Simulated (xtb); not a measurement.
# GFN2-xTB (GBSA dmso, surface grid tight) run of C2H8BO− (SMILES [BH3-]OCC)

We compute a geometry optimisation of C2H8BO−. 

Program for the calculation: xtb 6.7.1 later snapshot.

1 further run of the same task is left out (set aside as unsound or not needed).

**1. The system as given**

C2H8BO− has 12 atoms, charge -1, and is taken as a singlet. SMILES: `[BH3-]OCC`. The shape was relaxed beforehand at GFN2-xTB. This is one conformer, not always the lowest. The run starts from this shape.

Bond lengths: B1–O2 1.518 Å, O2–C3 1.365 Å, C3–C4 1.535 Å, B1–H5 1.235 Å, B1–H6 1.235 Å, B1–H7 1.211 Å, C3–H8 1.115 Å, C3–H9 1.115 Å, C4–H10 1.088 Å, C4–H11 1.091 Å, C4–H12 1.088 Å. Some angles: B1–O2–C3 113.1°, O2–C3–C4 111.0°, O2–B1–H5 110.0°, O2–B1–H6 110.0°, O2–B1–H7 106.7°, O2–C3–H8 111.5°, O2–C3–H9 111.6°, C4–C3–H8 108.4°, C4–C3–H9 108.4°, C3–C4–H10 109.8°.

**2. A structure relaxation at GFN2-xTB (GBSA dmso, surface grid tight)**

xcontrol

```
$gbsa
   gbsagrid=tight
$end
```

input.xyz

```xyz
12
start
B     -1.11481     1.59739     0.07570
O      0.17514     0.82017    -0.11720
C      0.01811    -0.52600     0.04444
C      1.35011    -1.26338    -0.15429
H     -1.96176     1.21985    -0.74031
H     -1.55411     1.41052     1.21490
H     -0.84566     2.76620    -0.09429
H     -0.72576    -0.94096    -0.67549
H     -0.37453    -0.77378     1.05835
H      1.73360    -1.06718    -1.15376
H      1.21890    -2.33895    -0.02580
H      2.08079    -0.90387     0.56775
```

The run is started by

```sh
$ xtb input.xyz --opt --gfn2 --input xcontrol --gbsa dmso --chrg -1 > run.log 2> xtb.err
```

What it wrote:

```text
* xtb version 6.7.1
   ID    Z sym.   atoms
    1    5 B      1
    2    8 O      2
    3    6 C      3, 4
    4    1 H      5-12

           -------------------------------------------------
          |                Calculation Setup                |
           -------------------------------------------------

          program call               : xtb input.xyz --opt --gfn2 --input xcontrol --gbsa dmso --chrg -1
          coordinate file            : input.xyz
          omp threads                :                     1

           -------------------------------------------------
          |                 G F N 2 - x T B                 |
           -------------------------------------------------

      * Hamiltonian:
        H0-scaling (s, p, d)           1.850000    2.230000    2.230000
        zeta-weighting                 0.500000
      * Dispersion:
        s8                             2.700000
        a1                             0.520000
        a2                             5.000000
        s9                             5.000000
      * Repulsion:
        kExp                           1.500000    1.000000
        rExp                           1.000000
      * Coulomb:
        alpha                          2.000000
        third order                    shell-resolved
        anisotropic                    true
        a3                             3.000000
        a5                             4.000000
        cn-shift                       1.200000
        cn-exp                         4.000000
        max-rad                        5.000000

      * Solvation model:               GBSA
        Solvent                        dmso
        Parameter file                 internal GFN2-xTB/GBSA
        Dielectric constant                4.6680E+01
        Reference state                gsolv [1 M gas/solution]
        Free energy shift                  5.1617E-03 Eh       3.2390E+00 kcal/mol
        Temperature                        2.9815E+02 K
        Density                            1.1000E+00 kg/L
        Solvent mass                       7.8130E+01 g/mol
        Interaction kernel             Still
        Born radius scaling (c1)           1.6395E+00
        Born radii integrator          GBOBC
        Born offset                        2.2292E-03 a0       4.2127E-03 AA
        H-bond correction              true
        Ion screening                  false
        Surface tension                    1.0000E-05 Eh       1.5569E+01 dyn/cm
        Grid points                               974 per atom

          ...................................................
          :                      SETUP                      :
          :.................................................:
          :  # basis functions                  24          :
          :  # atomic orbitals                  24          :
          :  # shells                           16          :
          :  # electrons                        26          :
          :  max. iterations                   250          :
          :  Hamiltonian                  GFN2-xTB          :
          :  restarted?                      false          :
          :  GBSA solvation                   true          :
          :  PC potential                    false          :
          :  electronic temp.          300.0000000     K    :
          :  accuracy                    1.0000000          :
          :  -> integral cutoff          0.2500000E+02      :
          :  -> integral neglect         0.1000000E-07      :
          :  -> SCF convergence          0.1000000E-05 Eh   :
          :  -> wf. convergence          0.1000000E-03 e    :
          :  Broyden damping             0.4000000          :
          :  net charge                         -1          :
          :  unpaired electrons                  0          :
          ...................................................

 iter      E             dE          RMSdq      gap      omega  full diag
   1    -13.8547508 -0.138548E+02  0.771E+00   13.76       0.0  T
   2    -14.0993781 -0.244627E+00  0.418E+00   11.95       1.0  T
   3    -14.1078692 -0.849110E-02  0.190E+00   12.14       1.0  T
[... 9 lines of this table left out ...]
  13    -14.1120504 -0.304326E-08  0.280E-04   12.26     103.2  T

   *** convergence criteria satisfied after 13 iterations ***

         #    Occupation            Energy/Eh            Energy/eV
      -------------------------------------------------------------
         1        2.0000           -0.6299324             -17.1413
       ...           ...                  ...                  ...
         7        2.0000           -0.4638623             -12.6223
         8        2.0000           -0.4448303             -12.1044
         9        2.0000           -0.4413683             -12.0102
[... 8 lines of this table left out ...]
        18                          0.1895570               5.1581
       ...                                ...                  ...
        24                          0.4000573              10.8861
      -------------------------------------------------------------
                  HL-Gap            0.4506491 Eh           12.2628 eV
             Fermi-level           -0.1196760 Eh           -3.2566 eV

[... 12 lines left out ...]
         :: total energy             -13.984476686837 Eh    ::
[... 38 lines left out ...]
          :   energy convergence         0.5000000E-05 Eh   :
          :   grad. convergence          0.1000000E-02 Eh/α :
[... 26 lines left out ...]
 * total energy  :   -13.9844767 Eh     change       -0.1011639E-08 Eh
[... 18 lines left out ...]
 * total energy  :   -13.9861781 Eh     change       -0.1701448E-02 Eh
[... 16 lines left out ...]
 * total energy  :   -13.9877398 Eh     change       -0.1561669E-02 Eh
[... 18 lines left out ...]
 * total energy  :   -13.9879434 Eh     change       -0.2036071E-03 Eh
[... 18 lines left out ...]
 * total energy  :   -13.9879923 Eh     change       -0.4886667E-04 Eh
[... 18 lines left out ...]
 * total energy  :   -13.9880082 Eh     change       -0.1594793E-04 Eh
[... 17 lines left out ...]
 * total energy  :   -13.9880139 Eh     change       -0.5683269E-05 Eh
[... 15 lines left out ...]
 * total energy  :   -13.9880156 Eh     change       -0.1705866E-05 Eh
[... 4 lines left out ...]
   *** GEOMETRY OPTIMIZATION CONVERGED AFTER 8 ITERATIONS ***
[... 2 lines left out ...]
 total energy gain   :        -0.0035389 Eh       -2.2207 kcal/mol
[... 15 lines left out ...]
 final structure:
[... 36 lines left out ...]
          |                Final Singlepoint                |
[... 18 lines left out ...]
          :  -> SCF convergence          0.1000000E-05 Eh   :
          :  -> wf. convergence          0.1000000E-03 e    :
[... 10 lines left out ...]
   *** convergence criteria satisfied after 3 iterations ***
[... 16 lines left out ...]
 SCC (total)                   0 d,  0 h,  0 min,  0.002 sec
 SCC setup                      ...        0 min,  0.000 sec ( 18.764%)
 Dispersion                     ...        0 min,  0.000 sec (  0.911%)
 classical contributions        ...        0 min,  0.000 sec (  0.317%)
 integral evaluation            ...        0 min,  0.000 sec ( 15.634%)
 iterations                     ...        0 min,  0.000 sec ( 23.800%)
 molecular gradient             ...        0 min,  0.001 sec ( 37.718%)
 printout                       ...        0 min,  0.000 sec (  2.406%)

         :::::::::::::::::::::::::::::::::::::::::::::::::::::
         ::                     SUMMARY                     ::
         :::::::::::::::::::::::::::::::::::::::::::::::::::::
         :: total energy             -13.988015616145 Eh    ::
         :: w/o Gsasa/hb/shift       -13.963163846395 Eh    ::
         :: gradient norm              0.000343523724 Eh/a0 ::
         :: HOMO-LUMO gap             12.267702145853 eV    ::
         ::.................................................::
         :: SCC energy               -14.112517820775 Eh    ::
         :: -> isotropic ES            0.195790460021 Eh    ::
         :: -> anisotropic ES          0.005076221038 Eh    ::
         :: -> anisotropic XC          0.003043497843 Eh    ::
         :: -> dispersion             -0.010395131504 Eh    ::
         :: -> Gsolv                  -0.126720901665 Eh    ::
         ::    -> Gelec               -0.101869131915 Eh    ::
         ::    -> Gsasa               -0.008732395321 Eh    ::
         ::    -> Ghb                 -0.021281112574 Eh    ::
         ::    -> Gshift               0.005161738145 Eh    ::
         :: repulsion energy           0.124502204630 Eh    ::
         :: add. restraining           0.000000000000 Eh    ::
         :: total charge              -1.000000000000 e     ::
         :::::::::::::::::::::::::::::::::::::::::::::::::::::

           -------------------------------------------------
          |                Property Printout                |
           -------------------------------------------------

    * Orbital Energies and Occupations

         #    Occupation            Energy/Eh            Energy/eV
      -------------------------------------------------------------
         1        2.0000           -0.6407348             -17.4353
         2        2.0000           -0.5983892             -16.2830
         3        2.0000           -0.5596558             -15.2290
[... 20 lines of this table left out ...]
        24                          0.3907244              10.6322
      -------------------------------------------------------------
                  HL-Gap            0.4508298 Eh           12.2677 eV
             Fermi-level           -0.1326577 Eh           -3.6098 eV

     #   Z          covCN         q      C6AA      α(0)
     1   5          3.356     0.481    14.708     6.394
     2   8          1.635    -0.450    21.859     6.311
     3   6          3.690     0.118    18.826     6.210
[... 8 lines of this table left out ...]
    12   1          0.925     0.055     2.256     2.349

 Mol. C6AA /au·bohr⁶  :       2128.935360
 Mol. C8AA /au·bohr⁸  :      37348.290645
 Mol. α(0) /au        :         70.576576

Wiberg/Mayer (AO) data.
largest (>0.10) Wiberg bond orders for each atom

 ---------------------------------------------------------------------------
     #   Z sym  total        # sym  WBO       # sym  WBO       # sym  WBO
 ---------------------------------------------------------------------------
     1   5      3.413 --     2      0.935     7      0.862     5      0.799
                             6      0.798
     2   8      2.043 --     3      1.005     1      0.935
     3   6      3.962 --     4      1.009     2      1.005     9      0.966
                             8      0.966
     4   6      3.994 --     3      1.009    12      0.987    10      0.987
                            11      0.987
     5   1      0.831 --     1      0.799
     6   1      0.831 --     1      0.798
     7   1      0.888 --     1      0.862
[... 4 lines of this table left out ...]
    12   1      0.997 --     4      0.987
 ---------------------------------------------------------------------------

Topologies differ in total number of bonds
Writing topology from bond orders to xtbtopo.mol

molecular dipole:
                 x           y           z       tot (Debye)
 q only:        2.474      -3.336      -0.188
   full:        2.198      -3.352      -0.130      10.194
molecular quadrupole (traceless):
                xx          xy          yy          xz          yz          zz
 q only:       -0.821       9.207      -5.378       0.572      -0.780       6.199
  q+dip:       -0.840      10.062      -6.873       0.816      -0.659       7.714
   full:       -0.790       9.592      -6.261       0.710      -0.687       7.050

           -------------------------------------------------
          |                Geometry Summary                 |
           -------------------------------------------------

      molecular mass/u    :       58.8954308
   center of mass at/Å    :        0.1133696       0.1254848      -0.0356241
  moments of inertia/u·Å² :        0.1843908E+02   0.1238373E+03   0.1316579E+03
rotational constants/cm⁻¹ :        0.9142341E+00   0.1361272E+00   0.1280412E+00

 * 9 selected distances

     #   Z          #   Z                                           value/Å
     1   5          2   8                                         1.4273216
     2   8          3   6                                         1.4005308
     3   6          4   6                                         1.5292169 (max)
     1   5          7   1                                         1.2391762
     3   6          8   1                                         1.1083135
     3   6          9   1                                         1.1082780
     4   6         10   1                                         1.0861346 (min)
     4   6         11   1                                         1.0863268
     4   6         12   1                                         1.0861375

 * 5 distinct bonds (by element types)

   Z      Z             #   av. dist./Å        max./Å        min./Å
   1 H    5 B           1     1.2391762     1.2391762     1.2391762
   1 H    6 C           5     1.0950381     1.1083135     1.0861346
   6 C    6 C           1     1.5292169     1.5292169     1.5292169
   5 B    8 O           1     1.4273216     1.4273216     1.4273216
   6 C    8 O           1     1.4005308     1.4005308     1.4005308

optimized geometry written to: xtbopt.xyz

           -------------------------------------------------
          | TOTAL ENERGY              -13.988015616145 Eh   |
          | GRADIENT NORM               0.000343523724 Eh/α |
          | HOMO-LUMO GAP              12.267702145853 eV   |
           -------------------------------------------------

------------------------------------------------------------------------
------------------------------------------------------------------------
 total:
 * wall-time:     0 d,  0 h,  0 min,  0.032 sec
 *  cpu-time:     0 d,  0 h,  0 min,  0.032 sec
 * ratio c/w:     1.000 speedup
 SCF:
 * wall-time:     0 d,  0 h,  0 min,  0.004 sec
 *  cpu-time:     0 d,  0 h,  0 min,  0.004 sec
 * ratio c/w:     1.000 speedup
 ANC optimizer:
 * wall-time:     0 d,  0 h,  0 min,  0.023 sec
 *  cpu-time:     0 d,  0 h,  0 min,  0.023 sec
 * ratio c/w:     1.000 speedup
```

Standard error:

```text
normal termination of xtb
```

It also wrote xtbopt.xyz:

```text
12
 energy: -13.988015616145 gnorm: 0.000343523724 xtb: 6.7.1
B           -1.05966320607758        1.58040253040288        0.06573000568649
O            0.12878043898235        0.80859458021880       -0.10503555875623
C            0.01139344203016       -0.57818004358347        0.05168944235319
C            1.36410223435052       -1.25993188729154       -0.15782739170494
H           -2.01146077135014        1.26275214472372       -0.76723430810580
H           -1.59476564709712        1.45805182566892        1.24893818963467
H           -0.79165259626470        2.77805542824490       -0.10560380180212
H           -0.72971894529660       -0.98063473839943       -0.66743583949501
H           -0.37844925773877       -0.81507436916410        1.06173086325470
H            1.72921587667070       -1.04249083586938       -1.15737706007802
H            1.25336289032922       -2.33336257073334       -0.03297112561446
H            2.07887554146196       -0.87817206421797        0.56539658462754
```

Wall time 0.042 s (1 thread of Arm Neoverse V2, shared host).

Step by step:

```csv
step,energy from the first frame kept (eV)
0,0.0000
1,-0.0463
2,-0.0888
3,-0.0943
4,-0.0957
5,-0.0961
6,-0.0963
7,-0.0963
```

After the run. Bond lengths: B1–O2 1.427 Å, O2–C3 1.401 Å, C3–C4 1.529 Å, B1–H5 1.304 Å, B1–H6 1.304 Å, B1–H7 1.239 Å, C3–H8 1.108 Å, C3–H9 1.108 Å, C4–H10 1.086 Å, C4–H11 1.086 Å, C4–H12 1.086 Å. Some angles: B1–O2–C3 116.9°, O2–C3–C4 110.6°, O2–B1–H5 113.6°, O2–B1–H6 113.5°, O2–B1–H7 109.0°, O2–C3–H8 110.1°, O2–C3–H9 110.1°, C4–C3–H8 109.9°, C4–C3–H9 109.9°, C3–C4–H10 109.5°.

**3. Results**

Level: GFN2-xTB (GBSA dmso, surface grid tight).

| quantity | value |
| --- | --- |
| total energy at the end | -13.98802 Eh |
| HOMO energy | -9.74 eV |
| LUMO energy | 2.52 eV |
| HOMO–LUMO gap | 12.27 eV |
| dispersion energy | -27.29 kJ/mol |
| solvent term in the energy | -332.7 kJ/mol |
| mean polarisability (D4 model) | 70.6 bohr³ |

In words: At the final geometry: Bond lengths: B1–O2 1.427 Å, O2–C3 1.401 Å, C3–C4 1.529 Å, B1–H5 1.304 Å, B1–H6 1.304 Å, B1–H7 1.239 Å, C3–H8 1.108 Å, C3–H9 1.108 Å, C4–H10 1.086 Å, C4–H11 1.086 Å, C4–H12 1.086 Å. Some angles: B1–O2–C3 116.9°, O2–C3–C4 110.6°, O2–B1–H5 113.6°, O2–B1–H6 113.5°, O2–B1–H7 109.0°, O2–C3–H8 110.1°, O2–C3–H9 110.1°, C4–C3–H8 109.9°, C4–C3–H9 109.9°, C3–C4–H10 109.5°. The optimisation took 8 steps and changed the energy by -0.096 eV.
